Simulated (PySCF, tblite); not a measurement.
# CrF5 radical: changes of charge, part 2 of 3

tblite 0.8.0 and PySCF 2.14.0. Atoms count from 0. Earlier steps stand in the parts before.

## (11) Single point (CrF₅+): PBE0-D3(BJ)/ma-def2-SVP

Geometry: BP86-D3(BJ)/def2-SVP.

What the job is given:

```
{"job": {"kind": "sp", "xc": "PBE0", "basis": "ma-def2-SVP", "d3": "d3bj", "grid": 2}, "charge": 1, "multiplicity": 1}
Cr     0.002041     0.000680    -0.014325
F      0.002867     0.005780     1.689213
F      0.002321     0.002953    -1.717852
F      1.662452     0.010985    -0.014090
F     -0.841001     1.431488    -0.013201
F     -0.816317    -1.444084    -0.016006
```

Standard output:

```text
coarse grid: 33952 points
cycle   1  E = -1541.2216381004  dE =  1.422e+00  |g| = 1.929e+00  |ddm| = 4.294e+00
cycle   2  E = -1520.9872572144  dE =  2.023e+01  |g| = 7.452e+00  |ddm| = 1.470e+01
cycle   3  E = -1537.5540046896  dE = -1.657e+01  |g| = 5.433e+00  |ddm| = 1.209e+01
cycle   4  E = -1541.7783085560  dE = -4.224e+00  |g| = 1.200e+00  |ddm| = 3.635e+00
cycle   5  E = -1541.9371086320  dE = -1.588e-01  |g| = 8.202e-01  |ddm| = 1.165e+00
cycle   6  E = -1541.9907409778  dE = -5.363e-02  |g| = 5.620e-01  |ddm| = 2.895e-01
cycle   7  E = -1542.0139581588  dE = -2.322e-02  |g| = 4.046e-01  |ddm| = 1.435e-01
cycle   8  E = -1542.0295427003  dE = -1.558e-02  |g| = 2.486e-01  |ddm| = 1.697e-01
cycle   9  E = -1542.0377389103  dE = -8.196e-03  |g| = 9.637e-02  |ddm| = 1.219e-01
cycle  10  E = -1542.0385381732  dE = -7.993e-04  |g| = 6.386e-02  |ddm| = 1.097e-01
cycle  11  E = -1542.0393125830  dE = -7.744e-04  |g| = 7.105e-03  |ddm| = 4.589e-02
cycle  12  E = -1542.0393223453  dE = -9.762e-06  |g| = 1.266e-03  |ddm| = 6.888e-03
final grid: 71280 points
cycle  13  E = -1542.0387942279  dE =  3.384e-06  |g| = 4.768e-03  |ddm| = 5.778e-03
cycle  14  E = -1542.0387099696  dE =  8.426e-05  |g| = 2.326e-02  |ddm| = 2.141e-02
cycle  15  E = -1542.0387942228  dE = -8.425e-05  |g| = 4.716e-03  |ddm| = 1.883e-02
cycle  16  E = -1542.0387981531  dE = -3.930e-06  |g| = 2.291e-04  |ddm| = 3.439e-03
cycle  17  E = -1542.0387981598  dE = -6.757e-09  |g| = 1.365e-04  |ddm| = 2.500e-04
cycle  18  E = -1542.0387981634  dE = -3.585e-09  |g| = 6.944e-05  |ddm| = 1.652e-04
converged SCF energy = -1542.0387981634
```

Run time: 9 s. Hardware: 1 thread of Arm Neoverse N1, shared host; peak memory 0.55 GiB.

## (12) Single point (CrF5 radical): PBE0-D3(BJ)/ma-def2-SVP in dichloromethane

Geometry: BP86-D3(BJ)/def2-SVP.

What the job is given:

```
{"job": {"kind": "sp", "xc": "PBE0", "basis": "ma-def2-SVP", "d3": "d3bj", "grid": 2, "solvent": "dichloromethane"}, "charge": 0, "multiplicity": 2}
Cr     0.016547     0.024955    -0.007108
F      0.006088     0.006677     1.741572
F      0.006829     0.007806    -1.755694
F      1.702552    -0.001903    -0.006587
F     -0.919542     1.428050    -0.008086
F     -0.806355    -1.461764    -0.007208
```

Standard output:

```text
final grid: 71280 points
cycle   1  E = -1541.7481309169  dE =  6.554e-01  |g| = 1.248e+00  |ddm| = 3.411e+00
cycle   2  E = -1526.3187704698  dE =  1.543e+01  |g| = 4.976e+00  |ddm| = 1.569e+01
cycle   3  E = -1542.4538113045  dE = -1.614e+01  |g| = 4.774e-01  |ddm| = 1.272e+01
cycle   4  E = -1542.4063697122  dE =  4.744e-02  |g| = 6.042e-01  |ddm| = 9.285e-01
cycle   5  E = -1542.5320152000  dE = -1.256e-01  |g| = 1.001e-01  |ddm| = 4.522e-01
cycle   6  E = -1542.5321142752  dE = -9.908e-05  |g| = 1.001e-01  |ddm| = 1.021e-01
cycle   7  E = -1542.5356964969  dE = -3.582e-03  |g| = 1.997e-02  |ddm| = 7.433e-02
cycle   8  E = -1542.5358872574  dE = -1.908e-04  |g| = 3.626e-03  |ddm| = 3.849e-02
cycle   9  E = -1542.5359030091  dE = -1.575e-05  |g| = 2.289e-03  |ddm| = 9.342e-03
cycle  10  E = -1542.5359105970  dE = -7.588e-06  |g| = 2.234e-03  |ddm| = 6.552e-03
cycle  11  E = -1542.5359184654  dE = -7.868e-06  |g| = 1.099e-03  |ddm| = 7.878e-03
cycle  12  E = -1542.5359221301  dE = -3.665e-06  |g| = 5.464e-04  |ddm| = 8.744e-03
cycle  13  E = -1542.5359222460  dE = -1.159e-07  |g| = 5.698e-04  |ddm| = 1.000e-03
cycle  14  E = -1542.5359224510  dE = -2.050e-07  |g| = 1.187e-04  |ddm| = 1.104e-03
cycle  15  E = -1542.5359225043  dE = -5.333e-08  |g| = 8.522e-05  |ddm| = 6.648e-04
cycle  16  E = -1542.5359224976  dE =  6.730e-09  |g| = 1.629e-04  |ddm| = 3.743e-04
cycle  17  E = -1542.5359225216  dE = -2.401e-08  |g| = 1.937e-05  |ddm| = 5.420e-04
cycle  18  E = -1542.5359225228  dE = -1.146e-09  |g| = 1.593e-05  |ddm| = 1.386e-04
converged SCF energy = -1542.5359225228
```

It took 20 s on 1 thread of Arm Neoverse N1, shared host; peak memory 0.57 GiB.

## (13) Single point (CrF5+): PBE0-D3(BJ)/ma-def2-SVP in dichloromethane

Geometry: BP86-D3(BJ)/def2-SVP.

What the job is given:

```
{"job": {"kind": "sp", "xc": "PBE0", "basis": "ma-def2-SVP", "d3": "d3bj", "grid": 2, "solvent": "dichloromethane"}, "charge": 1, "multiplicity": 1}
Cr     0.002041     0.000680    -0.014325
F      0.002867     0.005780     1.689213
F      0.002321     0.002953    -1.717852
F      1.662452     0.010985    -0.014090
F     -0.841001     1.431488    -0.013201
F     -0.816317    -1.444084    -0.016006
```

Standard output:

```text
final grid: 71280 points
cycle   1  E = -1542.1264316225  dE =  1.416e-03  |g| = 1.025e-01  |ddm| = 1.712e-01
cycle   2  E = -1542.0579520032  dE =  6.848e-02  |g| = 6.775e-01  |ddm| = 5.547e-01
cycle   3  E = -1542.1280996255  dE = -7.015e-02  |g| = 1.770e-02  |ddm| = 4.565e-01
cycle   4  E = -1542.1281326585  dE = -3.303e-05  |g| = 1.136e-02  |ddm| = 1.489e-02
cycle   5  E = -1542.1281538768  dE = -2.122e-05  |g| = 1.423e-03  |ddm| = 9.639e-03
cycle   6  E = -1542.1281541822  dE = -3.054e-07  |g| = 2.759e-04  |ddm| = 7.908e-04
cycle   7  E = -1542.1281541858  dE = -3.613e-09  |g| = 2.482e-04  |ddm| = 3.780e-04
cycle   8  E = -1542.1281541958  dE = -9.963e-09  |g| = 1.098e-04  |ddm| = 2.003e-04
cycle   9  E = -1542.1281541978  dE = -2.006e-09  |g| = 3.531e-05  |ddm| = 8.852e-05
converged SCF energy = -1542.1281541978
```

Wall time 6.7 s (1 thread of Arm Neoverse N1, shared host); peak memory 0.56 GiB.

## (14) Single point (CrF₅+ (triplet)): PBE0-D3(BJ)/ma-def2-SVP

Geometry: BP86-D3(BJ)/def2-SVP, that of another charge or spin state.

What the job is given:

```
{"job": {"kind": "sp", "xc": "PBE0", "basis": "ma-def2-SVP", "d3": "d3bj", "grid": 2}, "charge": 1, "multiplicity": 3}
Cr     0.016547     0.024955    -0.007108
F      0.006088     0.006677     1.741572
F      0.006829     0.007806    -1.755694
F      1.702552    -0.001903    -0.006587
F     -0.919542     1.428050    -0.008086
F     -0.806355    -1.461764    -0.007208
```

Standard output:

```text
final grid: 71280 points
cycle   1  E = -1541.9932741304  dE =  1.159e-05  |g| = 5.667e-03  |ddm| = 5.803e-03
cycle   2  E = -1541.9928977957  dE =  3.763e-04  |g| = 3.124e-02  |ddm| = 2.949e-02
cycle   3  E = -1541.9932849606  dE = -3.872e-04  |g| = 2.458e-03  |ddm| = 2.562e-02
cycle   4  E = -1541.9932871211  dE = -2.161e-06  |g| = 4.872e-04  |ddm| = 2.655e-03
cycle   5  E = -1541.9932872539  dE = -1.328e-07  |g| = 3.424e-04  |ddm| = 5.353e-04
cycle   6  E = -1541.9932876730  dE = -4.191e-07  |g| = 3.383e-04  |ddm| = 1.848e-03
cycle   7  E = -1541.9932881804  dE = -5.074e-07  |g| = 2.585e-04  |ddm| = 2.549e-03
cycle   8  E = -1541.9932889640  dE = -7.836e-07  |g| = 1.907e-04  |ddm| = 6.083e-03
cycle   9  E = -1541.9932891068  dE = -1.429e-07  |g| = 2.109e-04  |ddm| = 1.931e-03
cycle  10  E = -1541.9932891840  dE = -7.715e-08  |g| = 1.706e-04  |ddm| = 1.072e-03
cycle  11  E = -1541.9932891779  dE =  6.107e-09  |g| = 3.426e-04  |ddm| = 4.231e-03
cycle  12  E = -1541.9932892949  dE = -1.170e-07  |g| = 1.491e-04  |ddm| = 2.835e-03
cycle  13  E = -1541.9932893238  dE = -2.889e-08  |g| = 1.458e-04  |ddm| = 7.909e-04
cycle  14  E = -1541.9932893477  dE = -2.390e-08  |g| = 1.413e-04  |ddm| = 7.354e-04
cycle  15  E = -1541.9932893557  dE = -8.025e-09  |g| = 1.253e-04  |ddm| = 3.890e-04
cycle  16  E = -1541.9932893739  dE = -1.821e-08  |g| = 1.145e-04  |ddm| = 1.043e-03
cycle  17  E = -1541.9932893849  dE = -1.095e-08  |g| = 9.675e-05  |ddm| = 7.234e-04
cycle  18  E = -1541.9932893896  dE = -4.742e-09  |g| = 8.817e-05  |ddm| = 3.458e-04
converged SCF energy = -1541.9932893896
```

It took 3.8 min on 1 thread of Arm Neoverse N1, shared host; peak memory 0.58 GiB.

## (15) Geometry optimisation with GFN2-xTB

This step treats CrF5+ (triplet).

What the job is given:

```
{"job": {"kind": "relax", "xc": "GFN2-xTB", "basis": "xTB"}, "charge": 1, "multiplicity": 3}
Cr     0.032800     0.018800    -0.012400
F     -0.004600     0.015300     1.718600
F      0.024300     0.000200    -1.752500
F      1.700100     0.012700    -0.027200
F     -0.922800     1.424200     0.003300
F     -0.817400    -1.463500    -0.016000
```

Standard output:

```text
step      E/eV     max force
  0    -685.66832    1.678
  1    -685.75574    1.136
  2    -685.83259    1.164
  3    -685.85892    0.515
  4    -685.88394    0.370
  5    -685.89209    0.432
  6    -685.90242    0.472
  7    -685.91589    0.335
  8    -685.92227    0.206
  9    -685.92694    0.258
 10    -685.93578    0.478
 11    -685.94906    0.530
 12    -685.95558    0.311
 13    -685.95849    0.202
 14    -685.96187    0.236
 15    -685.96445    0.269
 16    -685.96715    0.220
 17    -685.96844    0.103
 18    -685.96879    0.054
 19    -685.96890    0.037
 20    -685.96899    0.039
 21    -685.96907    0.042
 22    -685.96918    0.045
 23    -685.96930    0.049
 24    -685.96938    0.029
 25    -685.96940    0.012
 26    -685.96941    0.010
 27    -685.96943    0.016
 28    -685.96945    0.023
 29    -685.96948    0.024
 30    -685.96950    0.012
 31    -685.96950    0.005
```

The steps of the relaxation:

```
step  energy from step 0 (eV)  largest force (eV/Å)
   0                   0.0000                1.6780
   1                  -0.0874                1.1365
   2                  -0.1643                1.1643
   3                  -0.1906                0.5153
   4                  -0.2156                0.3696
   5                  -0.2238                0.4321
   6                  -0.2341                0.4716
   7                  -0.2476                0.3348
   8                  -0.2540                0.2056
   9                  -0.2586                0.2581
  10                  -0.2675                0.4777
  11                  -0.2807                0.5303
  12                  -0.2873                0.3107
  13                  -0.2902                0.2021
  14                  -0.2935                0.2362
  15                  -0.2961                0.2694
  16                  -0.2988                0.2196
  17                  -0.3001                0.1034
  18                  -0.3005                0.0541
  19                  -0.3006                0.0374
  20                  -0.3007                0.0391
  21                  -0.3007                0.0417
  22                  -0.3009                0.0453
  23                  -0.3010                0.0490
  24                  -0.3011                0.0287
  25                  -0.3011                0.0116
  26                  -0.3011                0.0105
  27                  -0.3011                0.0160
  28                  -0.3011                0.0231
  29                  -0.3012                0.0238
  30                  -0.3012                0.0124
  31                  -0.3012                0.0052
```

Distances of close pairs at the start and the end, largest changes first:

```
  bond  before (Å)  after (Å)  change (Å)
Cr0–F1       1.731      1.871      +0.140
Cr0–F2       1.740      1.873      +0.132
Cr0–F4       1.700      1.621      -0.078
Cr0–F5       1.709      1.769      +0.061
Cr0–F3       1.667      1.621      -0.047
```

The next job starts from the end point, and lists it.

## (16) Vibrational analysis with GFN2-xTB

What the job is given:

```
{"job": {"kind": "ir", "xc": "GFN2-xTB", "basis": "xTB"}, "charge": 1, "multiplicity": 3}
Cr     0.064578     0.114697    -0.013885
F      0.078787     0.147082     1.857110
F      0.083085     0.144606    -1.886224
F      1.649662    -0.223943    -0.010281
F     -1.079583     1.263154    -0.016680
F     -0.784165    -1.437795    -0.016300
```

Standard output:

```text
mode    cm-1     km/mol
  1      80.5      0.01
  2     118.2      3.39
  3     127.0      0.01
  4     149.6      4.25
  5     186.4     17.51
  6     242.8      0.00
  7     259.2     20.80
  8     306.7      1.38
  9     328.0     20.82
 10     485.3      2.42
 11     588.4      2.99
 12     714.8     36.33
ZPE 21.455  H(298)-E 46.232  G(298)-E -66.809 kJ/mol  S 379.14 J/(mol K)
```

Which atoms move in the most intense modes:

```
cm⁻¹  km/mol                                atoms
 118     3.4   F3 26 %, F1 25 %, F2 25 %, F4 24 %
 150     4.2  Cr0 41 %, F2 13 %, F4 13 %, F1 13 %
 186    17.5  Cr0 30 %, F5 17 %, F1 16 %, F2 16 %
 259    20.8  Cr0 34 %, F5 15 %, F4 14 %, F3 13 %
 328    20.8   F1 28 %, F2 26 %, F3 21 %, F4 21 %
 485     2.4                    F5 67 %, Cr0 24 %
 588     3.0                     F4 46 %, F3 46 %
 715    36.3           Cr0 34 %, F3 33 %, F4 32 %
```

## (17) Geometry optimisation at BP86-D3(BJ)/def2-SVP

This step treats CrF5+ (triplet).

The job, as its differences from that of step 16:

```diff
@@ -1,2 +1,2 @@
-{"job": {"kind": "ir", "xc": "GFN2-xTB", "basis": "xTB"}, "charge": 1, "multiplicity": 3}
+{"job": {"xc": "BP86", "basis": "def2-SVP", "d3": "d3bj", "grid": 1, "kind": "geom"}, "charge": 1, "multiplicity": 3}
 Cr     0.064578     0.114697    -0.013885
```

Standard output:

```text
step   0  E = -1542.91907732  max force = 0.056148
step   1  E = -1542.93196278  max force = 0.023758
step   2  E = -1542.93539732  max force = 0.019775
step   3  E = -1542.94419978  max force = 0.020494
step   4  E = -1542.94724344  max force = 0.017017
step   5  E = -1542.94889382  max force = 0.006245
step   6  E = -1542.94958765  max force = 0.010617
step   7  E = -1542.94994150  max force = 0.004065
step   8  E = -1542.95005134  max force = 0.003108
step   9  E = -1542.95009584  max force = 0.003070
step  10  E = -1542.95015870  max force = 0.003232
step  11  E = -1542.95038476  max force = 0.007888
step  12  E = -1542.94975013  max force = 0.011220
step  13  E = -1542.95048054  max force = 0.007254
step  14  E = -1542.95088132  max force = 0.005265
step  15  E = -1542.95119913  max force = 0.002120
step  16  E = -1542.95141160  max force = 0.003567
step  17  E = -1542.95152383  max force = 0.002111
step  18  E = -1542.95160539  max force = 0.001004
step  19  E = -1542.95165502  max force = 0.001521
step  20  E = -1542.95169602  max force = 0.000431
step  21  E = -1542.95172487  max force = 0.000530
step  22  E = -1542.95173594  max force = 0.000643
step  23  E = -1542.95174452  max force = 0.000484
step  24  E = -1542.95174514  max force = 0.000185
optimisation converged
```

It took 11 min on 1 thread of Arm Neoverse N1, shared host; peak memory 0.47 GiB.

Step by step: (the energy doesn't fall at every step)

```
step  energy from step 0 (eV)  largest force component (eV/Å)
   0                   0.0000                          2.8872
   1                  -0.3506                          1.2217
   2                  -0.4441                          1.0169
   3                  -0.6836                          1.0538
   4                  -0.7664                          0.8750
   5                  -0.8113                          0.3211
   6                  -0.8302                          0.5459
   7                  -0.8399                          0.2090
   8                  -0.8428                          0.1598
   9                  -0.8441                          0.1579
  10                  -0.8458                          0.1662
  11                  -0.8519                          0.4056
  12                  -0.8346                          0.5770
  13                  -0.8545                          0.3730
  14                  -0.8654                          0.2707
  15                  -0.8741                          0.1090
  16                  -0.8799                          0.1834
  17                  -0.8829                          0.1086
  18                  -0.8851                          0.0516
  19                  -0.8865                          0.0782
  20                  -0.8876                          0.0222
  21                  -0.8884                          0.0273
  22                  -0.8887                          0.0331
  23                  -0.8889                          0.0249
  24                  -0.8889                          0.0095
```

Close pairs (by a distance rule), those that changed most:

```
  bond  before (Å)  after (Å)  change (Å)
Cr0–F2       1.873      1.669      -0.203
Cr0–F5       1.769      1.846      +0.077
Cr0–F3       1.621      1.670      +0.049
Cr0–F1       1.871      1.833      -0.038
Cr0–F4       1.621      1.630      +0.009
```

The next job starts from the end point, and lists it.

```
                         at the end point                value
  point group (found at 0.08 Å tolerance)                   Cs
rotational constants (GHz, main isotopes)  3.063, 2.709, 2.377
                                     ⟨S²⟩                2.008
```

(Continued in part 3 of 3.)
